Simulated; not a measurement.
# C2HCl2Si (SMILES C#C[Si](Cl)Cl), step by step, part 2 of 2

Earlier steps stand in the parts before.

## (6) Overview of the runs

```csv
run,level,broken bond,fragment atoms,partner,energy (Eh),wall time
1,"U-wB97X-V/def2-SVP (paw set gaussian, start density atoms)",–,–,base,-1286.048298,2 min
2,"wB97X-V/def2-SVP (paw set gaussian, start density atoms)",–,–,cation,-1285.772637,66 s
3,"wB97X-V/def2-SVP (paw set gaussian, start density atoms)",–,–,anion,-1286.132257,92 s
4,"wB97X-V/def2-SVP (paw set gaussian, start density atoms)","(6, 1)","(1, 2, 3, 4, 5)",fragment,-1285.381105,68 s
5,"wB97X-V/def2-SVP (paw set gaussian, start density atoms)","(3, 2)","(3, 4, 5)",fragment,-1209.385248,22 s
6,"U-wB97X-V/def2-SVP (paw set gaussian, start density atoms)","(3, 2)","(1, 2, 6)",fragment,-76.519500,11 s
7,"wB97X-V/def2-SVP (paw set gaussian, start density atoms)","(4, 3)","(1, 2, 3, 5, 6)",fragment,-826.008389,41 s
8,"UPBE/def2-SVP (paw set gaussian, start density atoms)",–,–,base,-1285.635128,3.3 s
9,"PBE/def2-SVP (paw set gaussian, start density atoms)",–,–,cation,-1285.362372,1.4 s
10,"PBE/def2-SVP (paw set gaussian, start density atoms)",–,–,anion,-1285.713008,1.6 s
11,"UPBE/def2-SVP (paw set gaussian, start density atoms)","(6, 1)",(6),fragment,-0.498629,0.06 s
12,"PBE/def2-SVP (paw set gaussian, start density atoms)","(6, 1)","(1, 2, 3, 4, 5)",fragment,-1284.973728,1.4 s
13,"PBE/def2-SVP (paw set gaussian, start density atoms)","(3, 2)","(3, 4, 5)",fragment,-1209.051152,0.6 s
14,"UPBE/def2-SVP (paw set gaussian, start density atoms)","(3, 2)","(1, 2, 6)",fragment,-76.445661,1.1 s
15,"UPBE/def2-SVP (paw set gaussian, start density atoms)","(4, 3)",(4),fragment,-459.797020,0.28 s
16,"PBE/def2-SVP (paw set gaussian, start density atoms)","(4, 3)","(1, 2, 3, 5, 6)",fragment,-825.716922,0.97 s
17,"UB3LYP/def2-SVP (paw set gaussian, start density atoms)",–,–,base,-1286.301952,4.2 s
18,"B3LYP/def2-SVP (paw set gaussian, start density atoms)",–,–,cation,-1286.026753,2 s
19,"B3LYP/def2-SVP (paw set gaussian, start density atoms)",–,–,anion,-1286.383882,2.1 s
20,"UB3LYP/def2-SVP (paw set gaussian, start density atoms)","(6, 1)",(6),fragment,-0.501259,0.06 s
21,"B3LYP/def2-SVP (paw set gaussian, start density atoms)","(6, 1)","(1, 2, 3, 4, 5)",fragment,-1285.635289,1.9 s
22,"B3LYP/def2-SVP (paw set gaussian, start density atoms)","(3, 2)","(3, 4, 5)",fragment,-1209.618534,0.82 s
23,"UB3LYP/def2-SVP (paw set gaussian, start density atoms)","(3, 2)","(1, 2, 6)",fragment,-76.550022,0.58 s
24,"UB3LYP/def2-SVP (paw set gaussian, start density atoms)","(4, 3)",(4),fragment,-460.006005,0.24 s
25,"B3LYP/def2-SVP (paw set gaussian, start density atoms)","(4, 3)","(1, 2, 3, 5, 6)",fragment,-826.186011,1.2 s
26,"UHF/def2-SVP (paw set gaussian, start density atoms)",–,–,base,-1283.820257,3.3 s
27,"HF/def2-SVP (paw set gaussian, start density atoms)",–,–,cation,-1283.553384,0.7 s
28,"HF/def2-SVP (paw set gaussian, start density atoms)",–,–,anion,-1283.868945,0.74 s
29,"UHF/def2-SVP (paw set gaussian, start density atoms)","(6, 1)",(6),fragment,-0.499278,0.04 s
30,"HF/def2-SVP (paw set gaussian, start density atoms)","(6, 1)","(1, 2, 3, 4, 5)",fragment,-1283.161919,0.6 s
31,"HF/def2-SVP (paw set gaussian, start density atoms)","(3, 2)","(3, 4, 5)",fragment,-1207.613342,0.22 s
32,"UHF/def2-SVP (paw set gaussian, start density atoms)","(3, 2)","(1, 2, 6)",fragment,-76.092948,0.28 s
33,"UHF/def2-SVP (paw set gaussian, start density atoms)","(4, 3)",(4),fragment,-459.319303,0.06 s
34,"HF/def2-SVP (paw set gaussian, start density atoms)","(4, 3)","(1, 2, 3, 5, 6)",fragment,-824.403598,0.38 s
35,"UMP2/def2-SVP (paw set gaussian, start density atoms)",–,–,base,-1284.396511,4.2 s
36,"MP2/def2-SVP (paw set gaussian, start density atoms)",–,–,cation,-1284.138903,1 s
37,"MP2/def2-SVP (paw set gaussian, start density atoms)",–,–,anion,-1284.466064,1.1 s
38,"UHF/def2-SVP (paw set gaussian, start density atoms)","(6, 1)",(6),fragment,-0.499278,0.04 s
39,"MP2/def2-SVP (paw set gaussian, start density atoms)","(6, 1)","(1, 2, 3, 4, 5)",fragment,-1283.736642,0.88 s
40,"MP2/def2-SVP (paw set gaussian, start density atoms)","(3, 2)","(3, 4, 5)",fragment,-1207.952807,0.3 s
41,"UMP2/def2-SVP (paw set gaussian, start density atoms)","(3, 2)","(1, 2, 6)",fragment,-76.286978,0.3 s
42,"UMP2/def2-SVP (paw set gaussian, start density atoms)","(4, 3)",(4),fragment,-459.428240,0.06 s
43,"MP2/def2-SVP (paw set gaussian, start density atoms)","(4, 3)","(1, 2, 3, 5, 6)",fragment,-824.856370,0.52 s
44,"U-wB97M-V/def2-SVP (paw set gaussian, start density atoms)",–,–,base,-1286.173382,19 s
45,"wB97M-V/def2-SVP (paw set gaussian, start density atoms)",–,–,cation,-1285.903649,9.9 s
46,"wB97M-V/def2-SVP (paw set gaussian, start density atoms)",–,–,anion,-1286.258502,10 s
47,"U-wB97M-V/def2-SVP (paw set gaussian, start density atoms)","(6, 1)",(6),fragment,-0.491712,0.16 s
48,"wB97M-V/def2-SVP (paw set gaussian, start density atoms)","(6, 1)","(1, 2, 3, 4, 5)",fragment,-1285.517975,9 s
49,"wB97M-V/def2-SVP (paw set gaussian, start density atoms)","(3, 2)","(3, 4, 5)",fragment,-1209.522469,3.9 s
50,"U-wB97M-V/def2-SVP (paw set gaussian, start density atoms)","(3, 2)","(1, 2, 6)",fragment,-76.513994,2.1 s
51,"U-wB97M-V/def2-SVP (paw set gaussian, start density atoms)","(4, 3)",(4),fragment,-459.967660,0.94 s
52,"wB97M-V/def2-SVP (paw set gaussian, start density atoms)","(4, 3)","(1, 2, 3, 5, 6)",fragment,-826.090613,6 s
53,"UCCSD(T)/def2-SVP (paw set gaussian, start density atoms)",–,–,base,-1284.460413,18 s
54,"CCSD(T)/def2-SVP (paw set gaussian, start density atoms)",–,–,cation,-1284.197914,2.6 s
55,"CCSD(T)/def2-SVP (paw set gaussian, start density atoms)",–,–,anion,-1284.530414,2.7 s
56,"UHF/def2-SVP (paw set gaussian, start density atoms)","(6, 1)",(6),fragment,-0.499278,0.04 s
57,"CCSD(T)/def2-SVP (paw set gaussian, start density atoms)","(6, 1)","(1, 2, 3, 4, 5)",fragment,-1283.797806,2.1 s
58,"CCSD(T)/def2-SVP (paw set gaussian, start density atoms)","(3, 2)","(3, 4, 5)",fragment,-1207.997063,0.44 s
59,"UCCSD(T)/def2-SVP (paw set gaussian, start density atoms)","(3, 2)","(1, 2, 6)",fragment,-76.334678,0.58 s
60,"UCCSD(T)/def2-SVP (paw set gaussian, start density atoms)","(4, 3)",(4),fragment,-459.445994,0.18 s
61,"CCSD(T)/def2-SVP (paw set gaussian, start density atoms)","(4, 3)","(1, 2, 3, 5, 6)",fragment,-824.910019,1.4 s
62,"U-r2SCAN/def2-SVP (paw set gaussian, start density atoms)",–,–,base,-1286.133431,8.7 s
63,"r2SCAN/def2-SVP (paw set gaussian, start density atoms)",–,–,cation,-1285.853115,3.9 s
64,"r2SCAN/def2-SVP (paw set gaussian, start density atoms)",–,–,anion,-1286.210925,3.6 s
65,"U-r2SCAN/def2-SVP (paw set gaussian, start density atoms)","(6, 1)",(6),fragment,-0.499209,0.26 s
66,"r2SCAN/def2-SVP (paw set gaussian, start density atoms)","(6, 1)","(1, 2, 3, 4, 5)",fragment,-1285.465485,3.3 s
67,"r2SCAN/def2-SVP (paw set gaussian, start density atoms)","(3, 2)","(3, 4, 5)",fragment,-1209.489715,1.7 s
68,"U-r2SCAN/def2-SVP (paw set gaussian, start density atoms)","(3, 2)","(1, 2, 6)",fragment,-76.501264,1.3 s
69,"U-r2SCAN/def2-SVP (paw set gaussian, start density atoms)","(4, 3)",(4),fragment,-459.959987,0.7 s
70,"r2SCAN/def2-SVP (paw set gaussian, start density atoms)","(4, 3)","(1, 2, 3, 5, 6)",fragment,-826.045800,2.1 s
71,"UPBE0-D4/def2-SVP (paw set gaussian, start density atoms)",–,–,base,-1285.748004,4.5 s
72,"PBE0-D4/def2-SVP (paw set gaussian, start density atoms)",–,–,cation,-1285.469169,2 s
73,"PBE0-D4/def2-SVP (paw set gaussian, start density atoms)",–,–,anion,-1285.828676,2 s
74,"UPBE0-D4/def2-SVP (paw set gaussian, start density atoms)","(6, 1)",(6),fragment,-0.500291,0.06 s
75,"PBE0-D4/def2-SVP (paw set gaussian, start density atoms)","(6, 1)","(1, 2, 3, 4, 5)",fragment,-1285.079149,1.9 s
76,"PBE0-D4/def2-SVP (paw set gaussian, start density atoms)","(3, 2)","(3, 4, 5)",fragment,-1209.153095,0.76 s
77,"UPBE0-D4/def2-SVP (paw set gaussian, start density atoms)","(3, 2)","(1, 2, 6)",fragment,-76.451066,0.56 s
78,"UPBE0-D4/def2-SVP (paw set gaussian, start density atoms)","(4, 3)",(4),fragment,-459.838528,0.22 s
79,"PBE0-D4/def2-SVP (paw set gaussian, start density atoms)","(4, 3)","(1, 2, 3, 5, 6)",fragment,-825.785660,1.2 s
80,"USVWN5/def2-SVP (paw set gaussian, start density atoms)",–,–,base,-1281.431224,1.4 s
81,"SVWN5/def2-SVP (paw set gaussian, start density atoms)",–,–,cation,-1281.160504,0.86 s
82,"SVWN5/def2-SVP (paw set gaussian, start density atoms)",–,–,anion,-1281.511146,0.9 s
83,"USVWN5/def2-SVP (paw set gaussian, start density atoms)","(6, 1)",(6),fragment,-0.477468,0.04 s
84,"SVWN5/def2-SVP (paw set gaussian, start density atoms)","(6, 1)","(1, 2, 3, 4, 5)",fragment,-1280.778308,0.82 s
85,"SVWN5/def2-SVP (paw set gaussian, start density atoms)","(3, 2)","(3, 4, 5)",fragment,-1205.459754,0.38 s
86,"USVWN5/def2-SVP (paw set gaussian, start density atoms)","(3, 2)","(1, 2, 6)",fragment,-75.816416,0.48 s
87,"USVWN5/def2-SVP (paw set gaussian, start density atoms)","(4, 3)",(4),fragment,-458.486443,0.18 s
88,"SVWN5/def2-SVP (paw set gaussian, start density atoms)","(4, 3)","(1, 2, 3, 5, 6)",fragment,-822.804955,0.54 s
89,"UB2PLYP/def2-SVP (paw set gaussian, start density atoms)",–,–,base,-1285.757684,4.8 s
90,"B2PLYP/def2-SVP (paw set gaussian, start density atoms)",–,–,cation,-1285.489519,3.6 s
91,"B2PLYP/def2-SVP (paw set gaussian, start density atoms)",–,–,anion,-1285.832496,3.6 s
92,"UB2PLYP/def2-SVP (paw set gaussian, start density atoms)","(6, 1)",(6),fragment,-0.497926,0.06 s
93,"B2PLYP/def2-SVP (paw set gaussian, start density atoms)","(6, 1)","(1, 2, 3, 4, 5)",fragment,-1285.095032,3.3 s
94,"B2PLYP/def2-SVP (paw set gaussian, start density atoms)","(3, 2)","(3, 4, 5)",fragment,-1209.153030,1.3 s
95,"UB2PLYP/def2-SVP (paw set gaussian, start density atoms)","(3, 2)","(1, 2, 6)",fragment,-76.467607,0.68 s
96,"UB2PLYP/def2-SVP (paw set gaussian, start density atoms)","(4, 3)",(4),fragment,-459.846821,0.24 s
97,"B2PLYP/def2-SVP (paw set gaussian, start density atoms)","(4, 3)","(1, 2, 3, 5, 6)",fragment,-825.799686,2 s
98,"RPA@PBE/def2-SVP (paw set gaussian, start density atoms)",–,–,base,-1284.711413,3.9 s
99,"RPA@PBE/def2-SVP (paw set gaussian, start density atoms)",–,–,cation,-1284.445677,2.5 s
100,"RPA@PBE/def2-SVP (paw set gaussian, start density atoms)",–,–,anion,-1284.787315,2.5 s
101,"RPA@PBE/def2-SVP (paw set gaussian, start density atoms)","(6, 1)",(6),fragment,-0.512310,0.06 s
102,"RPA@PBE/def2-SVP (paw set gaussian, start density atoms)","(6, 1)","(1, 2, 3, 4, 5)",fragment,-1284.044316,2.7 s
103,"RPA@PBE/def2-SVP (paw set gaussian, start density atoms)","(3, 2)","(3, 4, 5)",fragment,-1208.151864,0.99 s
104,"RPA@PBE/def2-SVP (paw set gaussian, start density atoms)","(3, 2)","(1, 2, 6)",fragment,-76.437137,1.6 s
105,"RPA@PBE/def2-SVP (paw set gaussian, start density atoms)","(4, 3)",(4),fragment,-459.516590,0.44 s
106,"RPA@PBE/def2-SVP (paw set gaussian, start density atoms)","(4, 3)","(1, 2, 3, 5, 6)",fragment,-825.108391,1.6 s
107,"UCAM-B3LYP/def2-SVP (paw set gaussian, start density atoms)",–,–,base,-1286.239097,5.4 s
108,"CAM-B3LYP/def2-SVP (paw set gaussian, start density atoms)",–,–,cation,-1285.962734,2.3 s
109,"CAM-B3LYP/def2-SVP (paw set gaussian, start density atoms)",–,–,anion,-1286.320135,2.3 s
110,"UCAM-B3LYP/def2-SVP (paw set gaussian, start density atoms)","(6, 1)",(6),fragment,-0.497895,0.1 s
111,"CAM-B3LYP/def2-SVP (paw set gaussian, start density atoms)","(6, 1)","(1, 2, 3, 4, 5)",fragment,-1285.571758,2.2 s
112,"CAM-B3LYP/def2-SVP (paw set gaussian, start density atoms)","(3, 2)","(3, 4, 5)",fragment,-1209.599943,0.94 s
113,"UCAM-B3LYP/def2-SVP (paw set gaussian, start density atoms)","(3, 2)","(1, 2, 6)",fragment,-76.501005,0.66 s
114,"UCAM-B3LYP/def2-SVP (paw set gaussian, start density atoms)","(4, 3)",(4),fragment,-460.004687,0.28 s
115,"CAM-B3LYP/def2-SVP (paw set gaussian, start density atoms)","(4, 3)","(1, 2, 3, 5, 6)",fragment,-826.120716,1.5 s
116,"UBLYP/def2-SVP (paw set gaussian, start density atoms)",–,–,base,-1286.219084,3.3 s
117,"BLYP/def2-SVP (paw set gaussian, start density atoms)",–,–,cation,-1285.953628,1.6 s
118,"BLYP/def2-SVP (paw set gaussian, start density atoms)",–,–,anion,-1286.293419,1.5 s
119,"UBLYP/def2-SVP (paw set gaussian, start density atoms)","(6, 1)",(6),fragment,-0.496404,0.06 s
120,"BLYP/def2-SVP (paw set gaussian, start density atoms)","(6, 1)","(1, 2, 3, 4, 5)",fragment,-1285.563337,1.4 s
121,"BLYP/def2-SVP (paw set gaussian, start density atoms)","(3, 2)","(3, 4, 5)",fragment,-1209.567152,0.56 s
122,"UBLYP/def2-SVP (paw set gaussian, start density atoms)","(3, 2)","(1, 2, 6)",fragment,-76.523353,1.2 s
123,"UBLYP/def2-SVP (paw set gaussian, start density atoms)","(4, 3)",(4),fragment,-459.986641,0.26 s
124,"BLYP/def2-SVP (paw set gaussian, start density atoms)","(4, 3)","(1, 2, 3, 5, 6)",fragment,-826.125427,0.88 s
```

## (7) Summary of results

This closing draws on all 2 parts.

| quantity | value |
| --- | --- |
| C2HClSi, run 124: total energy | -826.12543 Eh |
| adiabatic electron affinity (to the singlet anion, shapes relaxed at wB97X-V/def2-SVP, no zero-point term), UMP2/def2-SVP | 1.893 eV |
| adiabatic electron affinity (to the singlet anion, shapes relaxed at wB97X-V/def2-SVP, no zero-point term), UCCSD(T)/def2-SVP | 1.905 eV |
| adiabatic electron affinity (to the singlet anion, shapes relaxed at wB97X-V/def2-SVP, no zero-point term), UBLYP/def2-SVP | 2.023 eV |
| dissociation energy of the Cl4–Si3 bond into doublet Cl and singlet C2HClSi (shapes relaxed at wB97X-V/def2-SVP, no zero-point term), UCCSD(T)/def2-SVP | 2.841 eV |
| dissociation energy of the Si3–C2 bond into singlet SiCl2 and doublet C2H (shapes relaxed at wB97X-V/def2-SVP, no zero-point term), U-r2SCAN/def2-SVP | 3.876 eV |
| dissociation energy of the Si3–C2 bond into singlet SiCl2 and doublet C2H (shapes relaxed at wB97X-V/def2-SVP, no zero-point term), USVWN5/def2-SVP | 4.219 eV |
| dissociation energy of the H6–C1 bond into doublet H and singlet C2Cl2Si (shapes relaxed at wB97X-V/def2-SVP, no zero-point term), RPA@PBE/def2-SVP | 4.212 eV |
| adiabatic ionisation energy (to the singlet cation, shapes relaxed at wB97X-V/def2-SVP, no zero-point term), UB3LYP/def2-SVP | 7.489 eV |

**Reading.** At UMP2/def2-SVP: the adiabatic electron affinity (to the singlet anion, shapes relaxed at wB97X-V/def2-SVP, no zero-point term) is 1.89 eV (183 kJ/mol). At UCCSD(T)/def2-SVP: the adiabatic electron affinity (to the singlet anion, shapes relaxed at wB97X-V/def2-SVP, no zero-point term) is 1.90 eV (44 kcal/mol). At UBLYP/def2-SVP: the adiabatic electron affinity (to the singlet anion, shapes relaxed at wB97X-V/def2-SVP, no zero-point term) is 2.02 eV (47 kcal/mol). At UCCSD(T)/def2-SVP: the dissociation energy of the Cl4–Si3 bond into doublet Cl and singlet C2HClSi (shapes relaxed at wB97X-V/def2-SVP, no zero-point term) is 2.84 eV (66 kcal/mol). At U-r2SCAN/def2-SVP: the dissociation energy of the Si3–C2 bond into singlet SiCl2 and doublet C2H (shapes relaxed at wB97X-V/def2-SVP, no zero-point term) is 3.88 eV (374 kJ/mol). At USVWN5/def2-SVP: the dissociation energy of the Si3–C2 bond into singlet SiCl2 and doublet C2H (shapes relaxed at wB97X-V/def2-SVP, no zero-point term) is 4.22 eV (97 kcal/mol). Totals of different functionals can't be ranked against each other. In runs 40, 43, 58, 61 the log says that unrestricted orbitals would lower the reference, so the values rest on an unstable closed-shell determinant (other closed-shell runs at this shape may share the fault). Spin contamination of the reference: run 32 ⟨S²⟩ = 1.16, run 41 ⟨S²⟩ = 1.16, run 59 ⟨S²⟩ = 1.16. All runs together took 11 min, the longest 2 min.

Hardware for the timed runs behind this: one thread of Arm Neoverse V2. The hosts were shared with other jobs. The program was a development build.
